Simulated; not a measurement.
# PPdN3: one candidate structure

Where does PPdN3 go from the start given, tetragonal perovskite type (P4mm, No. 99)?

Computed with an electronic-structure code (DFT PBE, scalar-relativistic, plane waves, PAW, unless a step's input says otherwise).

1 further run of the same task is left out (set aside as unsound or not needed).

### Step 1. Starting point

The structure is tetragonal, space group P4mm (No. 99). Conventional cell: a = 3.548 Å, b = 3.548 Å, c = 3.593 Å, α = 90.00°, β = 90.00°, γ = 90.00°. P (site symmetry 4mm) is surrounded by 12 N at 2.49 to 2.56 Å. Around Pd (site symmetry 4mm) lie 6 N at 1.65 to 1.94 Å. N (site symmetry 4mm) has 2 Pd at 1.65 to 1.94 Å in its first shell of neighbours. N (site symmetry 2mm) is surrounded by 2 Pd at 1.78 Å.

Structure file:

```cif
data_structure
_symmetry_space_group_name_H-M 'P4mm'
_symmetry_Int_Tables_number 99
_cell_length_a 3.5484
_cell_length_b 3.5484
_cell_length_c 3.5929
_cell_angle_alpha 90.000
_cell_angle_beta 90.000
_cell_angle_gamma 90.000
_cell_volume 45.24
loop_
_atom_site_label
_atom_site_type_symbol
_atom_site_symmetry_multiplicity
_atom_site_Wyckoff_symbol
_atom_site_fract_x
_atom_site_fract_y
_atom_site_fract_z
_atom_site_occupancy
P1 P 1 a 0.00000 0.00000 0.00000 1
Pd1 Pd 1 b 0.50000 0.50000 0.51500 1
N1 N 1 b 0.50000 0.50000 0.97500 1
N2 N 2 c 0.00000 0.50000 0.48500 1
```

### Step 2. Quick check of gap, pressure and forces

Input file input.yaml:

```yaml
crystal:
  lattice:
    - [3.5484198453, 0.0, 0.0]
    - [0.0, 3.5484198453, 0.0]
    - [0.0, 0.0, 3.5928862595]
  atoms:
    - { symbol: P, position: [0.0, 0.0, 0.0] }
    - { symbol: Pd, position: [0.5, 0.5, 0.515] }
    - { symbol: "N", position: [0.5, 0.5, 0.975] }
    - { symbol: "N", position: [0.0, 0.5, 0.485] }
    - { symbol: "N", position: [0.5, 0.0, 0.485] }
basis:
  ecutwfc: 420
kpoints:
  mp_grid: { grid: [6, 6, 6] }
hamiltonian:
  xc: pbe
scf:
  occupations: { method: gaussian, width: 0.1 }
  lower_state_search: "off"
output:
  forces: true
  stress: true
  eigenvalues: true
```

On the command line:

```bash
> dft run input.yaml --threads 1 --pin off --max-ram 2560MiB --backend cpu --events-out ev --progress --plain --runs-dir out
```

Standard output, cut to the lines that bear on the results:

```text
Warning: RAYON_NUM_THREADS=1 ignored (pool sized by the plan → 1); use --threads N
[...]
Pseudopotentials: kind: paw
Pseudopotential: P, paw, valence charge 5, recommended cutoff 420 eV (normal), P.paw
Pseudopotential: Pd, paw, valence charge 18, recommended cutoff 420 eV (normal), Pd.paw
Pseudopotential: N, paw, valence charge 5, recommended cutoff 420 eV (normal), N.paw
Functional definition: PBE
[...]
Crystal: 5 atoms, lattice volume = 45.239 Å³
Basis set: ecut = 420 eV, 897 PW (Γ), exchange–correlation on 48×48×50 points (8 copies of the dense FFT grid, shifted against one another)
Bands: 24, of which v1, the nominal top of the filled ones, is band 19 counted from 1 (18 counted from 0)
Symmetry: 8 space group operations
[...]
SCF converged after 7 iterations
Free energy (F): -8865.821500 eV
[...]
E sigma→0 (E₀):  -8865.813721 eV
Entropy (-TS):   -0.015558 eV (-3.112 meV/atom)
Fermi energy:    15.016126 eV
[...]
--- Forces (eV/Å), atoms counted from 1 ---
  atom   1  P      0.00000000     0.00000000     1.69142153
  atom   2  Pd     0.00000000     0.00000000    -6.33982158
  atom   3  N      0.00000000     0.00000000     7.27687398
  atom   4  N     -0.00000000     0.00000000    -1.31425415
  atom   5  N      0.00000000     0.00000000    -1.31425415
[...]
--- Stress (GPa, compression-positive) ---
       82.514420       0.000000      -0.000000
        0.000000      82.514420       0.000000
       -0.000000       0.000000      87.685882
  P = ⅓ Tr σ = 84.2382 GPa (842.382 kbar)
--- Band table (eV; the first three rows and the last of 40) ---
[... band rows left out ...]
[...]
```

Wall time 7.9 s (1 thread of Arm Neoverse V1, shared host); peak memory 0.33 GiB.

From the probe: pressure 84.2 GPa, largest force 7.28 eV/Å, gap on this mesh none (metal). With stress or forces this large, a rough relaxation on a coarse mesh goes ahead of the careful one.

(Continued in part 2 of 3.)
